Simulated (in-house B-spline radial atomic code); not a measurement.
**Sg⁸²⁺: excited configurations in jj coupling**

How much energy does it take to promote electrons of Sg⁸²⁺ to other shells? Each configuration is solved by itself and compared with the reference.

Method: Dirac-Hartree-Fock, average of configuration, Fermi nucleus, basis-set limit. Code: in-house B-spline radial atomic code version 1.

### 1 The system

```
element       : seaborgium (Z = 106)
charge        : +82
electrons     : 24
configuration : 1s2 2s2 2p6 3s2 3p6 3d-4 3d+2
Hamiltonian   : Dirac-Coulomb
nucleus       : Fermi, rms radius 5.967 fm
```

In configurations, a minus sign after the shell means j = l − 1/2 and a plus sign j = l + 1/2; the count of electrons follows.

Settings of the run:

```ini
Z = 106
electrons = 24.0
configuration = 1s2 2s2 2p6 3s2 3p6 3d-4 3d+2
hamiltonian = dirac
method = hf
spin_polarised = False
nucleus = fermi
rms_radius = 5.966643181944908
mass_number = 269
atomic_mass = 269.128495
speed_of_light = 137.035999084
```

The reference is known from an earlier run: -32873.584099 hartree in all. Up to eight levels, counted from the top:

```csv
orbital,occupation,energy (eV),<r> (bohr)
2s1/2,2,-39787.5,0.04450
2p1/2,2,-38829.2,0.03514
2p3/2,4,-30756.8,0.04723
3s1/2,2,-14953.2,0.1140
3p1/2,2,-14559.3,0.1057
3p3/2,4,-12440.9,0.1251
3d3/2,4,-11911.2,0.1064
3d5/2,2,-11511.1,0.1119
```

### 2 Configuration 1s2 2s2 2p6 3s2 3p6 3d-2 3d+3 6f-1

The settings differ from step 1 so:

```diff
@@ -2,3 +2,3 @@
 electrons = 24.0
-configuration = 1s2 2s2 2p6 3s2 3p6 3d-4 3d+2
+configuration = 1s2 2s2 2p6 3s2 3p6 3d-2 3d+3 6f-1
 hamiltonian = dirac
```

The program writes no log. Results of the run, from its result record (rounded, main fields):

```text
{
  "status": "converged",
  "iterations": 7,
  "energy [hartree]": {"total": -32519.9138619, "kinetic": 46089.2050675, "nuclear": -81720.0717891, "coulomb": 3436.15729363, "exact_exchange": -325.204433947},
  "breit [hartree]": {"gaunt": 61.38124, "retardation": -5.796851, "frequency_dependence": -1.88637},
  "qed [hartree]": {"self_energy": 64.09464, "uehling": -20.55163, "wichmann_kroll": 1.253451},
  "recoil [hartree]": 0.03924699,
  "total_with_corrections [hartree]": -32421.3801403,
  "orbitals [hartree, bohr; first row names the columns]": [
    ["name", "occ", "eps", "<r>"],
    ["1s1/2", 2.0, -6365.9784, 0.010875],
    ["2s1/2", 2.0, -1470.3412, 0.044472],
    ["2p1/2", 2.0, -1434.9029, 0.035098],
    ["2p3/2", 4.0, -1138.6606, 0.047196],
    ["3s1/2", 2.0, -554.95857, 0.11366],
    ["3p1/2", 2.0, -539.7755, 0.10537],
    ["3p3/2", 4.0, -462.57149, 0.12457],
    ["3d3/2", 2.0, -443.53344, 0.10581],
    ["3d5/2", 3.0, -428.8605, 0.11125],
    ["6f5/2", 1.0, -98.470847, 0.55797]
  ],
  "sum_r [bohr^k]": {"-1": 771.4465, "1": 2.409334, "2": 0.5701951},
  "energy_minus_base [hartree]": 353.670237,
  "energy_minus_base_with_corrections [hartree]": 352.768427
}
```

Run time: 0.2 s. Hardware: 1 thread, shared host.

energy_minus_base is the energy less that of the reference run.

### 3 Run with 1s2 2s2 2p6 3s2 3p-1 3p+4 3d+6 4f+1

The settings differ from step 2 so:

```diff
@@ -2,3 +2,3 @@
 electrons = 24.0
-configuration = 1s2 2s2 2p6 3s2 3p6 3d-2 3d+3 6f-1
+configuration = 1s2 2s2 2p6 3s2 3p-1 3p+4 3d+6 4f+1
 hamiltonian = dirac
```

Result record:

```text
{
  "status": "converged",
  "iterations": 7,
  "energy [hartree]": {"total": -32504.8250196, "kinetic": 45726.3569982, "nuclear": -81376.2389554, "coulomb": 3479.30087307, "exact_exchange": -334.243935434},
  "breit [hartree]": {"gaunt": 60.12157, "retardation": -5.758808, "frequency_dependence": -1.960501},
  "qed [hartree]": {"self_energy": 63.92162, "uehling": -20.4563, "wichmann_kroll": 1.246367},
  "recoil [hartree]": 0.03963612,
  "total_with_corrections [hartree]": -32407.6714302,
  "orbitals [hartree, bohr; first row names the columns]": [
    ["name", "occ", "eps", "<r>"],
    ["1s1/2", 2.0, -6367.7289, 0.010872],
    ["2s1/2", 2.0, -1469.2801, 0.04444],
    ["2p1/2", 2.0, -1433.1309, 0.035079],
    ["2p3/2", 4.0, -1138.0501, 0.047182],
    ["3s1/2", 2.0, -552.28666, 0.11367],
    ["3p1/2", 1.0, -536.67343, 0.10533],
    ["3p3/2", 4.0, -460.96537, 0.12451],
    ["3d5/2", 6.0, -426.7764, 0.11125],
    ["4f7/2", 1.0, -221.52144, 0.20659]
  ],
  "sum_r [bohr^k]": {"-1": 768.201, "1": 2.074314, "2": 0.2677028},
  "energy_minus_base [hartree]": 368.759079,
  "energy_minus_base_with_corrections [hartree]": 366.477137
}
```

Run time: 0.15 s. Hardware: 1 thread, shared host.

### 4 Run with 1s2 2s2 2p6 3s2 3p6 3d+5 5s1

The settings differ from step 3 so:

```diff
@@ -2,3 +2,3 @@
 electrons = 24.0
-configuration = 1s2 2s2 2p6 3s2 3p-1 3p+4 3d+6 4f+1
+configuration = 1s2 2s2 2p6 3s2 3p6 3d+5 5s1
 hamiltonian = dirac
```

Result record:

```text
{
  "status": "converged",
  "iterations": 7,
  "energy [hartree]": {"total": -32562.659388, "kinetic": 46123.3739638, "nuclear": -81806.3158444, "coulomb": 3454.81296218, "exact_exchange": -334.530469483},
  "breit [hartree]": {"gaunt": 61.247, "retardation": -5.81485, "frequency_dependence": -1.905175},
  "qed [hartree]": {"self_energy": 64.34852, "uehling": -20.61771, "wichmann_kroll": 1.257127},
  "recoil [hartree]": 0.03941512,
  "total_with_corrections [hartree]": -32464.105061,
  "orbitals [hartree, bohr; first row names the columns]": [
    ["name", "occ", "eps", "<r>"],
    ["1s1/2", 2.0, -6365.7683, 0.010875],
    ["2s1/2", 2.0, -1470.205, 0.044465],
    ["2p1/2", 2.0, -1434.2062, 0.035072],
    ["2p3/2", 4.0, -1138.8909, 0.047205],
    ["3s1/2", 2.0, -554.41844, 0.11362],
    ["3p1/2", 2.0, -538.04299, 0.10539],
    ["3p3/2", 4.0, -462.40303, 0.12448],
    ["3d5/2", 5.0, -428.41404, 0.11118],
    ["5s1/2", 1.0, -169.84944, 0.36576]
  ],
  "sum_r [bohr^k]": {"-1": 772.2619, "1": 2.227216, "2": 0.3690182},
  "energy_minus_base [hartree]": 310.924711,
  "energy_minus_base_with_corrections [hartree]": 310.043506
}
```

Run time: 0.13 s. Hardware: 1 thread, shared host.

### 5 Run with 1s2 2s2 2p6 3s2 3p6 3d-2 3d+3 7p+1

The settings differ from step 4 so:

```diff
@@ -2,3 +2,3 @@
 electrons = 24.0
-configuration = 1s2 2s2 2p6 3s2 3p6 3d+5 5s1
+configuration = 1s2 2s2 2p6 3s2 3p6 3d-2 3d+3 7p+1
 hamiltonian = dirac
```

Result record:

```text
{
  "status": "converged",
  "iterations": 7,
  "energy [hartree]": {"total": -32497.2237165, "kinetic": 46068.1388901, "nuclear": -81660.9163782, "coulomb": 3420.68494941, "exact_exchange": -325.131177823},
  "breit [hartree]": {"gaunt": 61.41908, "retardation": -5.804865, "frequency_dependence": -1.893935},
  "qed [hartree]": {"self_energy": 64.10719, "uehling": -20.5517, "wichmann_kroll": 1.253471},
  "recoil [hartree]": 0.03918269,
  "total_with_corrections [hartree]": -32398.6552916,
  "orbitals [hartree, bohr; first row names the columns]": [
    ["name", "occ", "eps", "<r>"],
    ["1s1/2", 2.0, -6366.5586, 0.010875],
    ["2s1/2", 2.0, -1471.013, 0.044473],
    ["2p1/2", 2.0, -1435.5464, 0.035099],
    ["2p3/2", 4.0, -1139.3437, 0.047197],
    ["3s1/2", 2.0, -555.64474, 0.11365],
    ["3p1/2", 2.0, -540.44877, 0.10536],
    ["3p3/2", 4.0, -463.25446, 0.12455],
    ["3d3/2", 2.0, -444.19808, 0.1058],
    ["3d5/2", 3.0, -429.55918, 0.11123],
    ["7p3/2", 1.0, -75.780439, 0.8086]
  ],
  "sum_r [bohr^k]": {"-1": 770.8884, "1": 2.659812, "2": 0.9486001},
  "energy_minus_base [hartree]": 376.360382,
  "energy_minus_base_with_corrections [hartree]": 375.493276
}
```

Wall time 0.18 s (1 thread, shared host).

### 6 Configuration 1s2 2s2 2p6 3s2 3p-1 3p+4 3d-4 3d+2 7p+1

The settings differ from step 5 so:

```diff
@@ -2,3 +2,3 @@
 electrons = 24.0
-configuration = 1s2 2s2 2p6 3s2 3p6 3d-2 3d+3 7p+1
+configuration = 1s2 2s2 2p6 3s2 3p-1 3p+4 3d-4 3d+2 7p+1
 hamiltonian = dirac
```

Result record:

```text
{
  "status": "converged",
  "iterations": 7,
  "energy [hartree]": {"total": -32414.4419667, "kinetic": 45759.3205544, "nuclear": -81270.2692507, "coulomb": 3421.02063637, "exact_exchange": -324.513906801},
  "breit [hartree]": {"gaunt": 60.78312, "retardation": -5.738469, "frequency_dependence": -1.925162},
  "qed [hartree]": {"self_energy": 63.80268, "uehling": -20.4521, "wichmann_kroll": 1.246145},
  "recoil [hartree]": 0.03972057,
  "total_with_corrections [hartree]": -32316.6860306,
  "orbitals [hartree, bohr; first row names the columns]": [
    ["name", "occ", "eps", "<r>"],
    ["1s1/2", 2.0, -6368.7137, 0.010872],
    ["2s1/2", 2.0, -1470.9373, 0.044459],
    ["2p1/2", 2.0, -1435.6491, 0.035141],
    ["2p3/2", 4.0, -1138.941, 0.047175],
    ["3s1/2", 2.0, -555.07662, 0.1137],
    ["3p1/2", 1.0, -541.75429, 0.10527],
    ["3p3/2", 4.0, -462.84496, 0.12462],
    ["3d3/2", 4.0, -443.52126, 0.10585],
    ["3d5/2", 2.0, -429.21239, 0.1113],
    ["7p3/2", 1.0, -75.773884, 0.80866]
  ],
  "sum_r [bohr^k]": {"-1": 767.2012, "1": 2.655443, "2": 0.9475723},
  "energy_minus_base [hartree]": 459.142132,
  "energy_minus_base_with_corrections [hartree]": 457.462537
}
```

Run time: 0.19 s. Hardware: 1 thread, shared host.

Radial density 4πr²n(r) and radial functions P(r) = rR(r):

```csv
r (bohr),4πr²n,3p3/2,3d5/2,7p3/2
0.00119,61.41,0.0283,0.0002,0.0077
0.00179,91.51,0.0581,0.0006,0.0159
0.00270,127.7,0.1180,0.0020,0.0322
0.00406,161.2,0.2324,0.0062,0.0632
0.00611,177.9,0.4410,0.0188,0.1195
0.00920,167.5,0.7892,0.0556,0.2121
0.0139,147.7,1.2896,0.1570,0.3405
0.0209,163.1,1.7916,0.4058,0.4541
0.0314,198.8,1.8632,0.9357,0.4173
0.0473,166.7,0.8381,1.8370,0.0517
0.0712,123.1,-1.3439,2.8232,-0.5023
0.107,130.6,-3.0392,3.0349,-0.3900
0.161,56.64,-2.4057,1.9274,0.6187
0.243,4.157,-0.7111,0.5493,0.0213
0.366,0.4442,-0.0566,0.0474,-0.6456
0.551,1.089,-0.0007,0.0007,1.0433
0.829,1.930,0.0000,0.0000,-1.3892
1.25,0.2406,0.0000,0.0000,-0.4904
1.88,3.708e-05,0.0000,0.0000,-0.0061
2.83,4.338e-11,0.0000,0.0000,0.0000
```

Clear maxima of the radial density (full grid of the record): 0.0061, 0.031, 0.11, 0.55, 0.83 bohr.

X-ray form factor of the spherical density:

```csv
sinθ/λ (1/Å),f (electrons)
0,24.000
0.1,23.931
0.2,23.738
0.3,23.455
0.4,23.129
0.6,22.500
0.8,22.001
1,21.533
1.4,20.225
1.8,18.603
2.5,15.618
4,10.048
6,6.399
```

### 7 Run with 1s2 2s2 2p6 3s2 3p6 3d-1 3d+5

The settings differ from step 6 so:

```diff
@@ -2,3 +2,3 @@
 electrons = 24.0
-configuration = 1s2 2s2 2p6 3s2 3p-1 3p+4 3d-4 3d+2 7p+1
+configuration = 1s2 2s2 2p6 3s2 3p6 3d-1 3d+5
 hamiltonian = dirac
```

Result record:

```text
{
  "status": "converged",
  "iterations": 7,
  "energy [hartree]": {"total": -32830.6955943, "kinetic": 46365.8151091, "nuclear": -82439.0273634, "coulomb": 3581.45977909, "exact_exchange": -338.943119017},
  "breit [hartree]": {"gaunt": 61.72939, "retardation": -5.88538, "frequency_dependence": -1.904854},
  "qed [hartree]": {"self_energy": 64.12886, "uehling": -20.54465, "wichmann_kroll": 1.253023},
  "recoil [hartree]": 0.03924197,
  "total_with_corrections [hartree]": -32731.879958,
  "orbitals [hartree, bohr; first row names the columns]": [
    ["name", "occ", "eps", "<r>"],
    ["1s1/2", 2.0, -6359.1115, 0.010875],
    ["2s1/2", 2.0, -1463.6384, 0.044486],
    ["2p1/2", 2.0, -1427.7597, 0.035094],
    ["2p3/2", 4.0, -1132.3409, 0.047237],
    ["3s1/2", 2.0, -550.03401, 0.11394],
    ["3p1/2", 2.0, -533.89303, 0.1057],
    ["3p3/2", 4.0, -458.30296, 0.12495],
    ["3d3/2", 1.0, -438.008, 0.10626],
    ["3d5/2", 5.0, -423.74447, 0.11171]
  ],
  "sum_r [bohr^k]": {"-1": 778.2289, "1": 1.973739, "2": 0.2334142},
  "energy_minus_base [hartree]": 42.8885045,
  "energy_minus_base_with_corrections [hartree]": 42.2686093
}
```

Run time: 0.14 s. Hardware: 1 thread, shared host.

### 8 Run with 1s2 2s2 2p6 3s2 3p6 3d-3 3d+3

The settings differ from step 7 so:

```diff
@@ -2,3 +2,3 @@
 electrons = 24.0
-configuration = 1s2 2s2 2p6 3s2 3p6 3d-1 3d+5
+configuration = 1s2 2s2 2p6 3s2 3p6 3d-3 3d+3
 hamiltonian = dirac
```

Result record:

```text
{
  "status": "converged",
  "iterations": 7,
  "energy [hartree]": {"total": -32859.1427745, "kinetic": 46454.0881396, "nuclear": -82570.8016149, "coulomb": 3593.66322639, "exact_exchange": -336.092525572},
  "breit [hartree]": {"gaunt": 62.11103, "retardation": -5.889637, "frequency_dependence": -1.883757},
  "qed [hartree]": {"self_energy": 64.06379, "uehling": -20.54224, "wichmann_kroll": 1.252888},
  "recoil [hartree]": 0.03920019,
  "total_with_corrections [hartree]": -32759.9915019,
  "orbitals [hartree, bohr; first row names the columns]": [
    ["name", "occ", "eps", "<r>"],
    ["1s1/2", 2.0, -6357.847, 0.010875],
    ["2s1/2", 2.0, -1462.6557, 0.044495],
    ["2p1/2", 2.0, -1427.2203, 0.035124],
    ["2p3/2", 4.0, -1130.9746, 0.047234],
    ["3s1/2", 2.0, -549.69099, 0.11399],
    ["3p1/2", 2.0, -534.66147, 0.1057],
    ["3p3/2", 4.0, -457.56462, 0.12507],
    ["3d3/2", 3.0, -437.82147, 0.10633],
    ["3d5/2", 3.0, -423.2666, 0.11181]
  ],
  "sum_r [bohr^k]": {"-1": 779.472, "1": 1.963998, "2": 0.2311834},
  "energy_minus_base [hartree]": 14.4413242,
  "energy_minus_base_with_corrections [hartree]": 14.1570654
}
```

It took 0.14 s on 1 thread, shared host.

### 9 1s2 2s2 2p6 3s2 3p6 3d+6

The settings differ from step 8 so:

```diff
@@ -2,3 +2,3 @@
 electrons = 24.0
-configuration = 1s2 2s2 2p6 3s2 3p6 3d-3 3d+3
+configuration = 1s2 2s2 2p6 3s2 3p6 3d+6
 hamiltonian = dirac
```

Result record:

```text
{
  "status": "converged",
  "iterations": 7,
  "energy [hartree]": {"total": -32816.6901311, "kinetic": 46321.8357098, "nuclear": -82373.3316059, "coulomb": 3582.11346429, "exact_exchange": -347.307699246},
  "breit [hartree]": {"gaunt": 61.65562, "retardation": -5.883311, "frequency_dependence": -1.915522},
  "qed [hartree]": {"self_energy": 64.16149, "uehling": -20.54585, "wichmann_kroll": 1.25309},
  "recoil [hartree]": 0.03926279,
  "total_with_corrections [hartree]": -32717.9253509,
  "orbitals [hartree, bohr; first row names the columns]": [
    ["name", "occ", "eps", "<r>"],
    ["1s1/2", 2.0, -6359.7419, 0.010875],
    ["2s1/2", 2.0, -1464.1277, 0.044482],
    ["2p1/2", 2.0, -1428.027, 0.035079],
    ["2p3/2", 4.0, -1133.0226, 0.047239],
    ["3s1/2", 2.0, -550.20436, 0.11392],
    ["3p1/2", 2.0, -533.50706, 0.1057],
    ["3p3/2", 4.0, -458.67109, 0.12489],
    ["3d5/2", 6.0, -423.98229, 0.11166]
  ],
  "sum_r [bohr^k]": {"-1": 777.6092, "1": 1.978569, "2": 0.2345172},
  "energy_minus_base [hartree]": 56.8939676,
  "energy_minus_base_with_corrections [hartree]": 56.2232164
}
```

It took 0.11 s on 1 thread, shared host.

### 10 All configurations in order

| net move | configuration | energy above the reference (eV) | with Breit, QED, recoil (eV) | largest <r> (bohr) |
| --- | --- | --- | --- | --- |
| 3d3/2 → 3d5/2 | 1s2 2s2 2p6 3s2 3p6 3d-3 3d+3 | 392.97 | 385.23 | 0.125 |
| 3×3d3/2 → 3×3d5/2 | 1s2 2s2 2p6 3s2 3p6 3d-1 3d+5 | 1167.06 | 1150.19 | 0.125 |
| 4×3d3/2 → 4×3d5/2 | 1s2 2s2 2p6 3s2 3p6 3d+6 | 1548.16 | 1529.91 | 0.125 |
| 4×3d3/2 → 3×3d5/2, 5s | 1s2 2s2 2p6 3s2 3p6 3d+5 5s1 | 8460.69 | 8436.71 | 0.366 |
| 2×3d3/2 → 3d5/2, 6f5/2 | 1s2 2s2 2p6 3s2 3p6 3d-2 3d+3 6f-1 | 9623.86 | 9599.32 | 0.558 |
| 4×3d3/2, 3p1/2 → 4×3d5/2, 4f7/2 | 1s2 2s2 2p6 3s2 3p-1 3p+4 3d+6 4f+1 | 10034.4 | 9972.35 | 0.207 |
| 2×3d3/2 → 3d5/2, 7p3/2 | 1s2 2s2 2p6 3s2 3p6 3d-2 3d+3 7p+1 | 10241.3 | 10217.7 | 0.809 |
| 3p1/2 → 7p3/2 | 1s2 2s2 2p6 3s2 3p-1 3p+4 3d-4 3d+2 7p+1 | 12493.9 | 12448.2 | 0.809 |

**Reading.** The energies run from 392.97 eV (3d3/2 → 3d5/2) to 12493.9 eV (3p1/2 → 7p3/2). Koopmans' estimate of the ionisation threshold is 11511.1 eV; 1 configuration exceeds it by over 2 % and could autoionise. These are averages over configurations, without correlation, not spectroscopic levels.
